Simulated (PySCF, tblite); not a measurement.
# CBrClF2: changes of charge, electronic excitations, part 2 of 2

tblite 0.8.0 and PySCF 2.14.0. Atoms count from 0. The steps go on from the part before.

## 15. Electronic excitations: TDDFT B3LYP/def2-SVPD

What the job is given:

```
{"job": {"kind": "uv", "xc": "B3LYP", "basis": "def2-SVPD", "nstates": 6, "ntriplets": 0}, "charge": 0, "multiplicity": 1}
F     -0.720168     0.189441    -1.175283
C     -0.063806     0.088051    -0.033800
F     -0.649351     0.872061     0.853532
Cl     1.605016     0.604259    -0.265455
Br    -0.152889    -1.745944     0.585882
```

Level: TDDFT B3LYP/def2-SVPD, vertical, gas phase, core orbitals frozen in the response.

Log:

```text
coarse grid: 29432 points
cycle   1  E = -3271.4177506931  dE = -2.696e-01  |g| = 8.277e-01  |ddm| = 2.815e+00
cycle   2  E = -3271.1020529753  dE =  3.157e-01  |g| = 1.552e+00  |ddm| = 1.965e+00
cycle   3  E = -3271.5556055461  dE = -4.536e-01  |g| = 7.113e-02  |ddm| = 1.329e+00
cycle   4  E = -3271.5558815668  dE = -2.760e-04  |g| = 4.860e-02  |ddm| = 1.157e-01
cycle   5  E = -3271.5563980869  dE = -5.165e-04  |g| = 1.189e-02  |ddm| = 6.107e-02
cycle   6  E = -3271.5564235377  dE = -2.545e-05  |g| = 1.425e-03  |ddm| = 1.128e-02
cycle   7  E = -3271.5564240579  dE = -5.202e-07  |g| = 3.481e-04  |ddm| = 2.655e-03
final grid: 59240 points
cycle   8  E = -3271.5564531551  dE = -7.415e-09  |g| = 4.006e-04  |ddm| = 1.675e-03
cycle   9  E = -3271.5564531335  dE =  2.165e-08  |g| = 5.054e-04  |ddm| = 1.255e-03
cycle  10  E = -3271.5564531996  dE = -6.610e-08  |g| = 5.550e-05  |ddm| = 6.676e-04
cycle  11  E = -3271.5564532004  dE = -7.894e-10  |g| = 1.094e-05  |ddm| = 7.196e-05
converged SCF energy = -3271.5564532004

Static polarisability (au): isotropic 51.708, principal 43.186 48.012 63.927

Singlet excitations
state   eV       nm        f      main configurations
  1   5.6342    220.1   0.01137   H->L 0.98
  2   5.7803    214.5   0.00001   H-1->L 0.99
  3   6.8445    181.1   0.00001   H-2->L 0.98
  4   7.1044    174.5   0.02801   H-3->L 0.80, H->L+1 0.14
  5   7.3056    169.7   0.00084   H->L+1 0.83, H-3->L 0.16
  6   7.5279    164.7   0.00082   H-1->L+1 0.98
```

It took 9.7 s on 1 thread of Arm Neoverse V1, shared host; peak memory 0.65 GiB.

The orbitals next to the gap, with their largest atomic shares:

| orbital | eV | atoms |
| --- | --- | --- |
| HOMO−3 | -10.06 | Cl3 60 %, Br4 23 %, C1 12 % |
| HOMO−2 | -9.88 | Cl3 79 %, C1 6 %, F2 5 % |
| HOMO−1 | -8.88 | Br4 82 %, C1 7 %, Cl3 6 % |
| HOMO | -8.68 | Br4 72 %, Cl3 22 % |
| LUMO | -1.84 | Br4 50 %, C1 26 %, Cl3 17 % |
| LUMO+1 | -0.30 | Cl3 47 %, C1 31 %, Br4 13 % |
| LUMO+2 | 0.48 | Br4 45 %, Cl3 26 %, C1 13 % |

With each of the 6 states as a Gaussian band of 0.4 eV half-width at 1/e, the curve within the window shown has maxima at 220 nm (ε 460), 174 nm (ε 1,200) L/(mol cm). Beyond the last state computed it falls off for lack of states. The curve at chosen wavelengths:

nm, ε (L/mol/cm) and a bar:
```
      158         68 #
      161        183 ####
      165        494 ############
      168        808 #####################
      172       1129 #############################
      175       1159 ##############################
      179        915 #######################
      182        639 ################
      186        319 #######
      189        166 ###
      193         67 #
      196         49 
      200         74 #
      203        124 ##
      207        220 #####
      210        303 #######
      214        401 ##########
      217        447 ###########
      221        457 ###########
      224        428 ##########
      228        354 ########
      231        286 ######
      235        198 ####
      238        142 ###
      242         85 #
      245         56
```

Ground-state properties from the same run:

| property | computed |
| --- | --- |
| dipole moment (D) | 0.47 |
| polarisability (Å³) | 7.66 |
| HOMO–LUMO gap (eV) | 6.84 |
| −ε(HOMO) (eV) | 8.68 |

## 16. Spectra of the species

What the job is given:

```
{"job": {"kind": "rx", "dirs": [1], "geom": {"xc": "PBE0", "basis": "def2-SVP", "d3": "d3bj", "grid": 1}, "hess": 1, "level": {"xc": "wB97X", "basis": "ma-def2-TZVP", "d3": "d3bj"}, "spectra": true}, "charge": 0, "multiplicity": 1}
F     -0.720168     0.189441    -1.175283
C     -0.063806     0.088051    -0.033800
F     -0.649351     0.872061     0.853532
Cl     1.605016     0.604259    -0.265455
Br    -0.152889    -1.745944     0.585882
```

Log:

```text
uv FC(F)(Cl)Br +0: TDDFT B3LYP/def2-SVPD, vertical, gas phase, core orbitals frozen in the response
```

Run time: 9.7 s. Hardware: 1 thread of Arm Neoverse V1, shared host; peak memory 0.65 GiB.

This step only lists the spectra that were run on the species above.

## 17. Single point (CBrClF2): wB97X-D3(BJ)/def2-SVP

Geometry: PBE0-D3(BJ)/def2-SVP.

What the job is given:

```
{"job": {"kind": "sp", "xc": "wB97X", "basis": "def2-SVP", "d3": "d3bj", "grid": 2, "scf": {"conv": 0.03}}, "charge": 0, "multiplicity": 1}
F     -0.720168     0.189441    -1.175283
C     -0.063806     0.088051    -0.033800
F     -0.649351     0.872061     0.853532
Cl     1.605016     0.604259    -0.265455
Br    -0.152889    -1.745944     0.585882
```

Log:

```text
final grid: 59240 points
cycle   1  E = -3271.2007603559  dE = -1.768e-01  |g| = 1.022e+00  |ddm| = 2.392e+00
cycle   2  E = -3271.1371206233  dE =  6.364e-02  |g| = 1.268e+00  |ddm| = 1.655e+00
cycle   3  E = -3271.4355770264  dE = -2.985e-01  |g| = 4.057e-02  |ddm| = 8.819e-01
cycle   4  E = -3271.4359535687  dE = -3.765e-04  |g| = 2.043e-02  |ddm| = 5.971e-02
converged SCF energy = -3271.4359535687
```

Run time: 1.8 s. Hardware: 1 thread of Arm Neoverse V1, shared host; peak memory 0.58 GiB.

It converged, yet the result is unsound: the SCF threshold of 0.03 Eh is far too loose.

## 18. Single point (CBrClF₂+ (doublet)): wB97X-D3(BJ)/def2-SVP

Geometry: PBE0-D3(BJ)/def2-SVP, that of another charge or spin state.

What the job is given:

```
{"job": {"kind": "sp", "xc": "wB97X", "basis": "def2-SVP", "d3": "d3bj", "grid": 2, "scf": {"conv": 0.03}}, "charge": 1, "multiplicity": 2}
F     -0.720168     0.189441    -1.175283
C     -0.063806     0.088051    -0.033800
F     -0.649351     0.872061     0.853532
Cl     1.605016     0.604259    -0.265455
Br    -0.152889    -1.745944     0.585882
```

Log:

```text
final grid: 59240 points
cycle   1  E = -3270.7333372833  dE =  2.906e-01  |g| = 7.794e-01  |ddm| = 1.800e+00
cycle   2  E = -3270.6685741159  dE =  6.476e-02  |g| = 9.757e-01  |ddm| = 1.278e+00
cycle   3  E = -3271.0086297116  dE = -3.401e-01  |g| = 5.092e-02  |ddm| = 6.584e-01
cycle   4  E = -3271.0096116332  dE = -9.819e-04  |g| = 2.309e-02  |ddm| = 5.871e-02
converged SCF energy = -3271.0096116332
```

Run time: 3.2 s. Hardware: 1 thread of Arm Neoverse V1, shared host; peak memory 0.58 GiB.

A normal end doesn't make this result sound: the SCF threshold of 0.03 Eh is far too loose.

## 19. Single point (CBrClF₂): wB97X-D3(BJ)/def2-SVP

Geometry: PBE0-D3(BJ)/def2-SVP, that of another charge or spin state.

What the job is given:

```
{"job": {"kind": "sp", "xc": "wB97X", "basis": "def2-SVP", "d3": "d3bj", "grid": 2, "scf": {"conv": 0.03}}, "charge": 0, "multiplicity": 1}
F      0.723794     0.215648    -1.229461
C      0.223549     0.111990    -0.055010
F      0.757906     0.910316     0.792249
Cl     0.109261    -1.561326     0.518875
Br    -1.776970     0.336235    -0.095999
```

Log:

```text
final grid: 59240 points
cycle   1  E = -3271.1744837611  dE = -5.566e-02  |g| = 1.011e+00  |ddm| = 2.428e+00
cycle   2  E = -3271.1191670865  dE =  5.532e-02  |g| = 1.239e+00  |ddm| = 1.707e+00
cycle   3  E = -3271.4133116940  dE = -2.941e-01  |g| = 4.101e-02  |ddm| = 9.044e-01
cycle   4  E = -3271.4137092130  dE = -3.975e-04  |g| = 1.832e-02  |ddm| = 5.898e-02
converged SCF energy = -3271.4137092130
```

Run time: 1.8 s. Hardware: 1 thread of Arm Neoverse V1, shared host; peak memory 0.58 GiB.

A normal end doesn't make this result sound: the SCF threshold of 0.03 Eh is far too loose.

## 20. Single point (CBrClF2+ (doublet), FC(F)(Cl)[Br+]): wB97X-D3(BJ)/def2-SVP

Geometry: PBE0-D3(BJ)/def2-SVP.

What the job is given:

```
{"job": {"kind": "sp", "xc": "wB97X", "basis": "def2-SVP", "d3": "d3bj", "grid": 2, "scf": {"conv": 0.03}}, "charge": 1, "multiplicity": 2}
F      0.723794     0.215648    -1.229461
C      0.223549     0.111990    -0.055010
F      0.757906     0.910316     0.792249
Cl     0.109261    -1.561326     0.518875
Br    -1.776970     0.336235    -0.095999
```

Log:

```text
final grid: 59240 points
cycle   1  E = -3270.7525861084  dE =  3.662e-01  |g| = 7.670e-01  |ddm| = 1.806e+00
cycle   2  E = -3270.7074909202  dE =  4.510e-02  |g| = 9.310e-01  |ddm| = 1.229e+00
cycle   3  E = -3271.0226790431  dE = -3.152e-01  |g| = 5.363e-02  |ddm| = 6.356e-01
cycle   4  E = -3271.0238187053  dE = -1.140e-03  |g| = 2.326e-02  |ddm| = 5.932e-02
converged SCF energy = -3271.0238187053
```

Run time: 3 s. Hardware: 1 thread of Arm Neoverse V1, shared host.

A normal end doesn't make this result sound: the SCF threshold of 0.03 Eh is far too loose.

## 21. Changes of charge: wB97X-D3(BJ)/def2-SVP

This step combines the energies above: geometries from PBE0-D3(BJ)/def2-SVP, zero-point and thermal terms from PBE0-D3(BJ)/def2-SVP.

What the job is given:

```
{"job": {"kind": "rx", "dirs": [1], "geom": {"xc": "PBE0", "basis": "def2-SVP", "d3": "d3bj", "grid": 1}, "hess": 1, "level": {"xc": "wB97X", "basis": "def2-SVP", "d3": "d3bj", "scf": {"conv": 0.03}}}, "charge": 0, "multiplicity": 1}
F     -0.720168     0.189441    -1.175283
C     -0.063806     0.088051    -0.033800
F     -0.649351     0.872061     0.853532
Cl     1.605016     0.604259    -0.265455
Br    -0.152889    -1.745944     0.585882
```

Output (the driver's rows laid out field by field):

```text
ionisation and electron attachment, wB97X-D3(BJ)/def2-SVP // PBE0-D3(BJ)/def2-SVP

row 1
  change                  oxidation
  charge                  1
  multiplicity            2
  vertical_ev             11.6014
  vertical_s2             0.755
  formula                 CBrClF2
  smiles                  FC(F)(Cl)[Br+]
  kept                    yes
  pieces                  1
  point_group             Cs
  adiabatic_electronic_ev 11.2148
  adiabatic_ev            11.2086
  free_energy_ev          11.1849
  s2                      0.754
  bonds_moved             1 4 1.938 2.013; 1 2 1.321 1.281; 0 1 1.321 1.281; 1 3 1.762 1.773
  spin_on                 4 Br 0.665; 3 Cl 0.35
  charge_moved            4 Br 0.472; 3 Cl 0.286; 2 F 0.088; 0 F 0.088
  vertical_back_ev        10.6095
  relaxation_parent_ev    0.6053
  relaxation_ion_ev       0.3866
  reorganisation_ev       0.9919
```

It took 10 s on 1 thread of Arm Neoverse V1, shared host.

**Diagnosis.** The input is at fault (the SCF threshold is far too loose), so its values are no properties of the molecule.

## 22. Results

What follows sums up all 2 parts.

| quantity | value |
| --- | --- |
| strongest single infrared mode (GFN2-xTB) | 1031 cm⁻¹, 223 km/mol |
| zero-point energy (GFN2-xTB) | 6.9 kcal/mol |
| point group | Cs |
| rotational constants (main isotopes) | 3.86, 1.70, 1.48 GHz |
| ionisation energy (wB97X-D3(BJ)/ma-def2-TZVP) | vertical 11.55 eV, adiabatic 11.16 eV |
| lowest singlet (B3LYP/def2-SVPD) | 5.63 eV (220 nm), f = 0.011 |
| brightest single state of those computed | state 4, 7.10 eV, f = 0.028 |
| runs | 0 failed, 5 ended on unsound input |

No mode is imaginary among the 9: a minimum at this level. The strongest single mode, at 1031 cm⁻¹, moves mainly C1. Unscaled tight-binding wavenumbers are off by several per cent, some by more. Its intensities can rank the bands wrongly. Relaxing lowered the energy by 0.008 eV in 5 steps; the close pair that moved most is C1–Cl3, from 1.777 to 1.762 Å (PBE0/def2-SVP). Steps that list no spin-orbit terms leave them out, which matters at and beside the heavy atoms. At wB97X-D3(BJ)/ma-def2-TZVP, relaxation with the zero-point term after oxidation moves the energy taken up from 11.55 eV (vertical) to 11.16 eV (adiabatic, with zero-point energy). The lowest singlet, at 5.63 eV, is HOMO→LUMO 0.98 and is weak; of the 6 states computed, the strongest absorption comes from state 4 at 7.10 eV.
